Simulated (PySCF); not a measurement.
**BeC (triplet): spin, charge, geometry and surroundings**

One physical setting of the base script is moved in each run, with the edits that it forces.

The runs use PySCF 2.14.0; each script names its method and basis.

3 further runs of the same task are left out: 3 that didn't finish.

### Step 1. The system as given

BeC (triplet): 2 atoms, charge 0, spin multiplicity 3.

Bond lengths: Be1–C2 1.503 Å.

### Step 2. The run that the others are compared with

File input.py:

```python
from pyscf import gto, scf, mp

mol = gto.M(
    atom='Be 0 0 0; C 0 0 1.503',
    basis='cc-pvtz',
    charge=0,
    spin=2,
    verbose=4,
)
mf = scf.UHF(mol)
mf = mf.density_fit(auxbasis='def2-universal-jkfit')
mf.kernel()
mp.MP2(mf, frozen=1).kernel()
mf.dip_moment()
print('orbital energies (hartree):', [e[max(0, n-3):n+3].round(4) for e, n in zip(mf.mo_energy, mol.nelec)])
```

Launch:

```console
$ OMP_NUM_THREADS=1 python input.py
```

Its log is not repeated here.

Base result: E(SCF) = -52.260860 Eh, 13 cycles, E(MP2) − E(SCF) = -0.16589 Eh, ⟨S²⟩ = 2.011, μ = 5.20 D (of the SCF density).

The bond length is a typed value, not an optimised one. The triplet is typed in the script; nothing here shows that it is the ground state.

### Step 3. Bond 1.323 Å

Variant 1 changes bond length: 1.503 Å → 1.323 Å.

Changes to input.py since step 2:

```diff
@@ -3,3 +3,3 @@
 mol = gto.M(
-    atom='Be 0 0 0; C 0 0 1.503',
+    atom='Be 0 0 0; C 0 0 1.323',
     basis='cc-pvtz',
```

Launch:

```console
$ OMP_NUM_THREADS=1 python input.py
```

Standard output:

```text
PySCF version 2.14.0

[INPUT] verbose = 4
[INPUT] num. atoms = 2
[INPUT] num. electrons = 10
[INPUT] charge = 0
[INPUT] spin (= nelec alpha-beta = 2S) = 2
[INPUT] symmetry False subgroup None
[INPUT] Mole.unit = angstrom
[INPUT] Symbol           X                Y                Z      unit          X                Y                Z       unit  Magmom
[INPUT]  1 Be     0.000000000000   0.000000000000   0.000000000000 AA    0.000000000000   0.000000000000   0.000000000000 Bohr   0.0
[INPUT]  2 C      0.000000000000   0.000000000000   1.323000000000 AA    0.000000000000   0.000000000000   2.500107662800 Bohr   0.0

nuclear repulsion = 9.59958659265306
number of shells = 18
number of NR pGTOs = 85
number of NR cGTOs = 60
basis = cc-pvtz
ecp = {}

******** <class 'pyscf.df.df_jk.DFUHF'> ********
method = DFUHF
initial guess = minao
damping factor = 0
level_shift factor = 0
DIIS = <class 'pyscf.scf.diis.CDIIS'>
diis_start_cycle = 1
diis_space = 8
diis_damp = 0
SCF conv_tol = 1e-09
SCF conv_tol_grad = None
SCF max_cycles = 50
direct_scf = False
number electrons alpha = 6  beta = 4
Set gradient conv threshold to 3.16228e-05
******** <class 'pyscf.df.df.DF'> ********
auxbasis = def2-universal-jkfit
init E= -52.447258875474
[... the frontier-level lines of each cycle are left out ...]

cycle= 1 E= -52.1678710896365  delta_E= 0.279  |g|= 0.167  |ddm|= 0.888
cycle= 2 E= -52.1982451018961  delta_E= -0.0304  |g|= 0.0883  |ddm|= 0.226
cycle= 3 E= -52.203567194714  delta_E= -0.00532  |g|= 0.0318  |ddm|= 0.0929
cycle= 4 E= -52.2064616352491  delta_E= -0.00289  |g|= 0.0227  |ddm|= 0.0762
cycle= 5 E= -52.2084882778939  delta_E= -0.00203  |g|= 0.0212  |ddm|= 0.0515
cycle= 6 E= -52.208517806515  delta_E= -2.95e-05  |g|= 0.0213  |ddm|= 0.000691
cycle= 7 E= -52.2070255691428  delta_E= 0.00149  |g|= 0.0111  |ddm|= 0.0833
cycle= 8 E= -52.2072641535145  delta_E= -0.000239  |g|= 0.00455  |ddm|= 0.058
cycle= 9 E= -52.207317790301  delta_E= -5.36e-05  |g|= 0.00137  |ddm|= 0.0255
cycle= 10 E= -52.2073179218186  delta_E= -1.32e-07  |g|= 0.000429  |ddm|= 0.00764
cycle= 11 E= -52.2073182155025  delta_E= -2.94e-07  |g|= 0.000115  |ddm|= 0.00246
cycle= 12 E= -52.2073182499229  delta_E= -3.44e-08  |g|= 4.1e-05  |ddm|= 0.000587
cycle= 13 E= -52.2073182530787  delta_E= -3.16e-09  |g|= 1.03e-05  |ddm|= 0.00015
cycle= 14 E= -52.2073182532085  delta_E= -1.3e-10  |g|= 5.84e-06  |ddm|= 3.15e-05
Extra cycle  E= -52.2073182533123  delta_E= -1.04e-10  |g|= 4.37e-06  |ddm|= 1.14e-05
converged SCF energy = -52.2073182533123  <S^2> = 2.010953  2S+1 = 3.0072932

******** <class 'pyscf.mp.dfump2.DFUMP2'> ********
nocc = (np.int64(5), np.int64(3)), nmo = (59, 59)
frozen orbitals 1
E(DFUMP2) = -52.3679813174379  E_corr = -0.160663064125592
E(SCS-DFUMP2) = -52.367406047157  E_corr = -0.160087793844677
E_corr(same-spin) = -0.0377398651223464
E_corr(oppo-spin) = -0.122923199003245
Dipole moment(X, Y, Z, Debye): -0.00000,  0.00000, -5.62110
orbital energies (hartree): [array([-0.3811, -0.3811, -0.3421, -0.0397,  0.0966,  0.0966]), array([-4.7023, -0.667 , -0.2815, -0.0296,  0.0354,  0.0354])]
```

Run time: 1.2 s. Hardware: 1 thread of Intel Xeon Platinum 8488C, shared host; peak memory 0.13 GiB.

This run: E(SCF) = -52.207318 Eh (+1.4569 eV from the base), 14 cycles, E(MP2) − E(SCF) = -0.16066 Eh, ⟨S²⟩ = 2.011, μ = 5.62 D (of the SCF density).

### Step 4. PCM, ε = 78.36

Variant 2 changes solvent: none (gas phase) → PCM, ε = 78.36; step after the SCF: mp2 → analyze.

File input.py:

```python
from pyscf import gto, scf, solvent

mol = gto.M(
    atom='Be 0 0 0; C 0 0 1.503',
    basis='cc-pvtz',
    charge=0,
    spin=2,
    verbose=4,
)
mf = scf.UHF(mol)
mf = mf.density_fit(auxbasis='def2-universal-jkfit')
mf = solvent.PCM(mf)
mf.with_solvent.eps = 78.36
mf.kernel()
mf.analyze()
print('orbital energies (hartree):', [e[max(0, n-3):n+3].round(4) for e, n in zip(mf.mo_energy, mol.nelec)])
```

Launch:

```console
$ OMP_NUM_THREADS=1 python input.py
```

Standard output:

```text
PySCF version 2.14.0

[INPUT] verbose = 4
[INPUT] num. atoms = 2
[INPUT] num. electrons = 10
[INPUT] charge = 0
[INPUT] spin (= nelec alpha-beta = 2S) = 2
[INPUT] symmetry False subgroup None
[INPUT] Mole.unit = angstrom
[INPUT] Symbol           X                Y                Z      unit          X                Y                Z       unit  Magmom
[INPUT]  1 Be     0.000000000000   0.000000000000   0.000000000000 AA    0.000000000000   0.000000000000   0.000000000000 Bohr   0.0
[INPUT]  2 C      0.000000000000   0.000000000000   1.503000000000 AA    0.000000000000   0.000000000000   2.840258365221 Bohr   0.0

nuclear repulsion = 8.44993550371258
number of shells = 18
number of NR pGTOs = 85
number of NR cGTOs = 60
basis = cc-pvtz
ecp = {}

******** <class 'pyscf.solvent._attach_solvent.PCMDFUHF'> ********
method = PCMDFUHF
initial guess = minao
damping factor = 0
level_shift factor = 0
DIIS = <class 'pyscf.scf.diis.CDIIS'>
diis_start_cycle = 1
diis_space = 8
diis_damp = 0
SCF conv_tol = 1e-09
SCF conv_tol_grad = None
SCF max_cycles = 50
direct_scf = False
number electrons alpha = 6  beta = 4
******** <class 'pyscf.solvent.pcm.PCM'> (In testing) ********

WARN: PCM is an experimental feature. It is still in testing.
Features and APIs may be changed in the future.

lebedev_order = 29 (302 grids per sphere)
eps = 78.36
frozen = False
Set gradient conv threshold to 3.16228e-05
******** <class 'pyscf.df.df.DF'> ********
auxbasis = def2-universal-jkfit
PCM E_diel = -0.000655004552180898
Solvent Energy = -0.000655004552180898
init E= -52.3123181429282
[... the frontier-level lines of each cycle are left out ...]

PCM E_diel = -0.0114655978886013
Solvent Energy = -0.0114655978886013
cycle= 1 E= -52.2378947810714  delta_E= 0.0744  |g|= 0.175  |ddm|= 0.805
PCM E_diel = -0.0366291925707129
Solvent Energy = -0.0366291925707129
cycle= 2 E= -52.2814585906315  delta_E= -0.0436  |g|= 0.12  |ddm|= 0.256
PCM E_diel = -0.0397938144666386
Solvent Energy = -0.0397938144666386
cycle= 3 E= -52.2919649669924  delta_E= -0.0105  |g|= 0.0495  |ddm|= 0.102
PCM E_diel = -0.0546248032889247
Solvent Energy = -0.0546248032889247
cycle= 4 E= -52.3003777244188  delta_E= -0.00841  |g|= 0.0235  |ddm|= 0.148
PCM E_diel = -0.0651390966337784
Solvent Energy = -0.0651390966337784
cycle= 5 E= -52.3036336795554  delta_E= -0.00326  |g|= 0.011  |ddm|= 0.111
PCM E_diel = -0.0703638222820416
Solvent Energy = -0.0703638222820416
cycle= 6 E= -52.3044628395226  delta_E= -0.000829  |g|= 0.00559  |ddm|= 0.0622
PCM E_diel = -0.0707288795396618
Solvent Energy = -0.0707288795396618
cycle= 7 E= -52.3046457342506  delta_E= -0.000183  |g|= 0.00435  |ddm|= 0.0169
PCM E_diel = -0.0707523745058484
Solvent Energy = -0.0707523745058484
cycle= 8 E= -52.3048423756203  delta_E= -0.000197  |g|= 0.00299  |ddm|= 0.0268
PCM E_diel = -0.0704742927532105
Solvent Energy = -0.0704742927532105
cycle= 9 E= -52.3049081875885  delta_E= -6.58e-05  |g|= 0.00131  |ddm|= 0.0172
PCM E_diel = -0.0705644869509839
Solvent Energy = -0.0705644869509839
cycle= 10 E= -52.3049267195795  delta_E= -1.85e-05  |g|= 0.000487  |ddm|= 0.0119
PCM E_diel = -0.0705894089790668
Solvent Energy = -0.0705894089790668
cycle= 11 E= -52.3049276450106  delta_E= -9.25e-07  |g|= 0.000199  |ddm|= 0.00188
PCM E_diel = -0.070584489251696
Solvent Energy = -0.070584489251696
cycle= 12 E= -52.3049279668234  delta_E= -3.22e-07  |g|= 9.69e-05  |ddm|= 0.0021
PCM E_diel = -0.0705797471632204
Solvent Energy = -0.0705797471632204
cycle= 13 E= -52.3049279901855  delta_E= -2.34e-08  |g|= 2.78e-05  |ddm|= 0.000415
PCM E_diel = -0.0705779378123433
Solvent Energy = -0.0705779378123433
cycle= 14 E= -52.3049279925453  delta_E= -2.36e-09  |g|= 1.12e-05  |ddm|= 0.00017
PCM E_diel = -0.0705767966480757
Solvent Energy = -0.0705767966480757
cycle= 15 E= -52.304927992955  delta_E= -4.1e-10  |g|= 3.58e-06  |ddm|= 4.63e-05
PCM E_diel = -0.070576482302354
Solvent Energy = -0.070576482302354
Extra cycle  E= -52.3049279929798  delta_E= -2.48e-11  |g|= 1.87e-06  |ddm|= 6.15e-06
converged SCF energy = -52.3049279929798  <S^2> = 2.0127959  2S+1 = 3.0085185
**** SCF Summaries ****
Total Energy =                         -52.304927992979813
Nuclear Repulsion Energy =               8.449935503712577
One-electron Energy =                  -86.883528048840589
Two-electron Energy =                   26.199241034450555
Two-electron Coulomb Energy =           34.102078445162007
DFT Exchange-Correlation Energy =       -7.902837410711452
**** MO energy ****
                             alpha | beta                alpha | beta
MO #1   energy= -11.1966664305546  | -11.171823633559   occ= 1 | 1
MO #2   energy= -4.72173250240922  | -4.71809776417491  occ= 1 | 1
MO #3   energy= -0.803638175382821 | -0.629388977116531 occ= 1 | 1
MO #4   energy= -0.345059079233522 | -0.300973486490614 occ= 1 | 1
MO #5   energy= -0.342680578938629 | 0.0266897394622623 occ= 1 | 0
MO #6   energy= -0.342680578938617 | 0.0621705168316842 occ= 1 | 0
MO #7   energy= 0.0142409200752773 | 0.0621705168316986 occ= 0 | 0
MO #8   energy= 0.118344004191128  | 0.149743851551897  occ= 0 | 0
MO #9   energy= 0.118344004191133  | 0.196013104992466  occ= 0 | 0
MO #10  energy= 0.135677255382085  | 0.196013104992467  occ= 0 | 0
MO #11  energy= 0.1964252083911    | 0.203441057584019  occ= 0 | 0
MO #12  energy= 0.245999377914357  | 0.287448294795755  occ= 0 | 0
MO #13  energy= 0.245999377914365  | 0.287448294795758  occ= 0 | 0
MO #14  energy= 0.446020001013741  | 0.462701839495426  occ= 0 | 0
MO #15  energy= 0.461247957043876  | 0.497858589489359  occ= 0 | 0
MO #16  energy= 0.461249438439145  | 0.497859306855451  occ= 0 | 0
MO #17  energy= 0.498644759513694  | 0.518844474465033  occ= 0 | 0
MO #18  energy= 0.500004495839817  | 0.561023702200776  occ= 0 | 0
MO #19  energy= 0.500004495839828  | 0.561023702200792  occ= 0 | 0
MO #20  energy= 0.613919620649012  | 0.678440228099411  occ= 0 | 0
MO #21  energy= 0.613919620649026  | 0.678440228099416  occ= 0 | 0
MO #22  energy= 0.759369660182916  | 0.793648258922231  occ= 0 | 0
MO #23  energy= 0.91474252066594   | 0.933994992337389  occ= 0 | 0
MO #24  energy= 0.934796553346917  | 0.990428796158173  occ= 0 | 0
MO #25  energy= 0.934798619002086  | 0.990428796158177  occ= 0 | 0
MO #26  energy= 0.969039934766516  | 1.01052476420652   occ= 0 | 0
MO #27  energy= 0.969039934766527  | 1.0214287679126    occ= 0 | 0
MO #28  energy= 0.983278629974315  | 1.02143175319997   occ= 0 | 0
MO #29  energy= 1.23530764333769   | 1.27608558913299   occ= 0 | 0
MO #30  energy= 1.23530764333769   | 1.276085589133     occ= 0 | 0
MO #31  energy= 1.30308829945475   | 1.31776555836362   occ= 0 | 0
MO #32  energy= 1.30308829945477   | 1.31776555836363   occ= 0 | 0
MO #33  energy= 1.36988527948612   | 1.38917992816776   occ= 0 | 0
MO #34  energy= 1.36988915018538   | 1.38918411618207   occ= 0 | 0
MO #35  energy= 1.39204684690974   | 1.40666512077267   occ= 0 | 0
MO #36  energy= 1.46306900943011   | 1.47590579196543   occ= 0 | 0
MO #37  energy= 1.46306900943012   | 1.47590579196543   occ= 0 | 0
MO #38  energy= 1.46341271618713   | 1.48466829127041   occ= 0 | 0
MO #39  energy= 1.46341693435775   | 1.48467191932932   occ= 0 | 0
MO #40  energy= 1.69595778924711   | 1.72342114001473   occ= 0 | 0
MO #41  energy= 1.69595778924712   | 1.72342114001475   occ= 0 | 0
MO #42  energy= 1.71660460865789   | 1.72796146438896   occ= 0 | 0
MO #43  energy= 1.86831406626132   | 1.88915211202987   occ= 0 | 0
MO #44  energy= 2.61607336072955   | 2.68298213623432   occ= 0 | 0
MO #45  energy= 2.61607336072955   | 2.68298213623432   occ= 0 | 0
MO #46  energy= 2.82362837742143   | 2.85240264157333   occ= 0 | 0
MO #47  energy= 3.04913175038015   | 3.11725677833425   occ= 0 | 0
MO #48  energy= 3.04913175038016   | 3.11725677833426   occ= 0 | 0
MO #49  energy= 3.25266937919112   | 3.31205649150047   occ= 0 | 0
MO #50  energy= 3.25267025980086   | 3.31205728304972   occ= 0 | 0
MO #51  energy= 3.4431497939392    | 3.46277559756392   occ= 0 | 0
MO #52  energy= 3.47529807870624   | 3.53630106326504   occ= 0 | 0
MO #53  energy= 3.47529933840122   | 3.53630224544955   occ= 0 | 0
MO #54  energy= 3.52986034739156   | 3.56917682109532   occ= 0 | 0
MO #55  energy= 3.52986034739157   | 3.56917682109532   occ= 0 | 0
MO #56  energy= 3.77540213428143   | 3.80143696725787   occ= 0 | 0
MO #57  energy= 3.77540213428144   | 3.80143696725789   occ= 0 | 0
MO #58  energy= 3.87228697454221   | 3.88906015874536   occ= 0 | 0
MO #59  energy= 4.94185251911375   | 4.96030533491637   occ= 0 | 0
MO #60  energy= 7.55738896522644   | 7.57468944944973   occ= 0 | 0

To work with the spin densities directly, `use mulliken_meta_spin()` only printing them here.

 ** Mulliken spin pop alpha/beta on meta-lowdin orthogonal AOs **
 ** Mulliken Spin Density (per AO)  **
spin_pop of  0 Be 1s       -0.00000
spin_pop of  0 Be 2s        0.03224
spin_pop of  0 Be 3s       -0.00097
spin_pop of  0 Be 4s       -0.00109
spin_pop of  0 Be 2px       0.07659
spin_pop of  0 Be 2py       0.07659
spin_pop of  0 Be 2pz      -0.00038
spin_pop of  0 Be 3px       0.00066
spin_pop of  0 Be 3py       0.00066
spin_pop of  0 Be 3pz      -0.00489
spin_pop of  0 Be 4px       0.00123
spin_pop of  0 Be 4py       0.00123
spin_pop of  0 Be 4pz      -0.00294
spin_pop of  0 Be 3dxy      0.00000
spin_pop of  0 Be 3dyz      0.00011
spin_pop of  0 Be 3dz^2     0.00060
spin_pop of  0 Be 3dxz      0.00011
spin_pop of  0 Be 3dx2-y2    0.00000
spin_pop of  0 Be 4dxy      0.00000
spin_pop of  0 Be 4dyz      0.00004
spin_pop of  0 Be 4dz^2     0.00005
spin_pop of  0 Be 4dxz      0.00004
spin_pop of  0 Be 4dx2-y2    0.00000
spin_pop of  0 Be 4f-3      0.00000
spin_pop of  0 Be 4f-2      0.00000
spin_pop of  0 Be 4f-1      0.00105
spin_pop of  0 Be 4f+0      0.00023
spin_pop of  0 Be 4f+1      0.00105
spin_pop of  0 Be 4f+2      0.00000
spin_pop of  0 Be 4f+3      0.00000
spin_pop of  1 C 1s       -0.00000
spin_pop of  1 C 2s        0.02529
spin_pop of  1 C 3s       -0.00391
spin_pop of  1 C 4s       -0.00017
spin_pop of  1 C 2px       0.86933
spin_pop of  1 C 2py       0.86933
spin_pop of  1 C 2pz      -0.03095
spin_pop of  1 C 3px       0.03310
spin_pop of  1 C 3py       0.03310
spin_pop of  1 C 3pz      -0.00807
spin_pop of  1 C 4px       0.00105
spin_pop of  1 C 4py       0.00105
spin_pop of  1 C 4pz      -0.00068
spin_pop of  1 C 3dxy      0.00000
spin_pop of  1 C 3dyz      0.01305
spin_pop of  1 C 3dz^2    -0.00375
spin_pop of  1 C 3dxz      0.01305
spin_pop of  1 C 3dx2-y2    0.00000
spin_pop of  1 C 4dxy      0.00000
spin_pop of  1 C 4dyz      0.00313
spin_pop of  1 C 4dz^2     0.00003
spin_pop of  1 C 4dxz      0.00313
spin_pop of  1 C 4dx2-y2    0.00000
spin_pop of  1 C 4f-3      0.00000
spin_pop of  1 C 4f-2      0.00000
spin_pop of  1 C 4f-1      0.00067
spin_pop of  1 C 4f+0     -0.00063
spin_pop of  1 C 4f+1      0.00067
spin_pop of  1 C 4f+2      0.00000
spin_pop of  1 C 4f+3      0.00000
 ** Mulliken Spin Density (per atom)  **
spin density of  0 Be =      0.18221
spin density of  1 C =      1.81779
 ** Mulliken pop alpha/beta on meta-lowdin orthogonal AOs **
 ** Mulliken pop       alpha | beta **
pop of  0 Be 1s        0.99995 | 0.99995
pop of  0 Be 2s        0.22235 | 0.19011
pop of  0 Be 3s        0.00404 | 0.00502
pop of  0 Be 4s        0.00073 | 0.00182
pop of  0 Be 2px       0.07659 | 0.00000
pop of  0 Be 2py       0.07659 | 0.00000
pop of  0 Be 2pz       0.00656 | 0.00694
pop of  0 Be 3px       0.00066 | 0.00000
pop of  0 Be 3py       0.00066 | 0.00000
pop of  0 Be 3pz       0.00952 | 0.01442
pop of  0 Be 4px       0.00123 | 0.00000
pop of  0 Be 4py       0.00123 | 0.00000
pop of  0 Be 4pz       0.00166 | 0.00460
pop of  0 Be 3dxy      0.00000 | 0.00000
pop of  0 Be 3dyz      0.00011 | 0.00000
pop of  0 Be 3dz^2     0.00184 | 0.00123
pop of  0 Be 3dxz      0.00011 | 0.00000
pop of  0 Be 3dx2-y2    0.00000 | 0.00000
pop of  0 Be 4dxy      0.00000 | 0.00000
pop of  0 Be 4dyz      0.00004 | 0.00000
pop of  0 Be 4dz^2     0.00009 | 0.00004
pop of  0 Be 4dxz      0.00004 | 0.00000
pop of  0 Be 4dx2-y2    0.00000 | 0.00000
pop of  0 Be 4f-3      0.00000 | 0.00000
pop of  0 Be 4f-2      0.00000 | 0.00000
pop of  0 Be 4f-1      0.00105 | 0.00000
pop of  0 Be 4f+0      0.00058 | 0.00035
pop of  0 Be 4f+1      0.00105 | 0.00000
pop of  0 Be 4f+2      0.00000 | 0.00000
pop of  0 Be 4f+3      0.00000 | 0.00000
pop of  1 C 1s        0.99999 | 1.00000
pop of  1 C 2s        0.92095 | 0.89566
pop of  1 C 3s        0.00584 | 0.00976
pop of  1 C 4s        0.00085 | 0.00102
pop of  1 C 2px       0.86933 | 0.00000
pop of  1 C 2py       0.86933 | 0.00000
pop of  1 C 2pz       0.80734 | 0.83829
pop of  1 C 3px       0.03310 | 0.00000
pop of  1 C 3py       0.03310 | 0.00000
pop of  1 C 3pz       0.01091 | 0.01899
pop of  1 C 4px       0.00105 | 0.00000
pop of  1 C 4py       0.00105 | 0.00000
pop of  1 C 4pz       0.00107 | 0.00175
pop of  1 C 3dxy      0.00000 | 0.00000
pop of  1 C 3dyz      0.01305 | 0.00000
pop of  1 C 3dz^2     0.00533 | 0.00908
pop of  1 C 3dxz      0.01305 | 0.00000
pop of  1 C 3dx2-y2    0.00000 | 0.00000
pop of  1 C 4dxy      0.00000 | 0.00000
pop of  1 C 4dyz      0.00313 | 0.00000
pop of  1 C 4dz^2     0.00020 | 0.00017
pop of  1 C 4dxz      0.00313 | 0.00000
pop of  1 C 4dx2-y2    0.00000 | 0.00000
pop of  1 C 4f-3      0.00000 | 0.00000
pop of  1 C 4f-2      0.00000 | 0.00000
pop of  1 C 4f-1      0.00067 | 0.00000
pop of  1 C 4f+0      0.00019 | 0.00082
pop of  1 C 4f+1      0.00067 | 0.00000
pop of  1 C 4f+2      0.00000 | 0.00000
pop of  1 C 4f+3      0.00000 | 0.00000
In total             6.00000 | 4.00000
 ** Mulliken atomic charges   ( Nelec_alpha | Nelec_beta ) **
charge of  0Be =      1.36887  (     1.40667      1.22446 )
charge of  1C =     -1.36887  (     4.59333      2.77554 )
Dipole moment(X, Y, Z, Debye):  0.00000, -0.00000, -9.75603
orbital energies (hartree): [array([-0.3451, -0.3427, -0.3427,  0.0142,  0.1183,  0.1183]), array([-4.7181, -0.6294, -0.301 ,  0.0267,  0.0622,  0.0622])]
```

Run time: 6.3 s. Hardware: 1 thread of Intel Xeon Platinum 8488C, shared host.

Result: E(SCF) = -52.304928 Eh (-1.1992 eV from the base), 15 cycles, ⟨S²⟩ = 2.013, μ = 9.76 D.

(Part 1 of 2 ends here.)
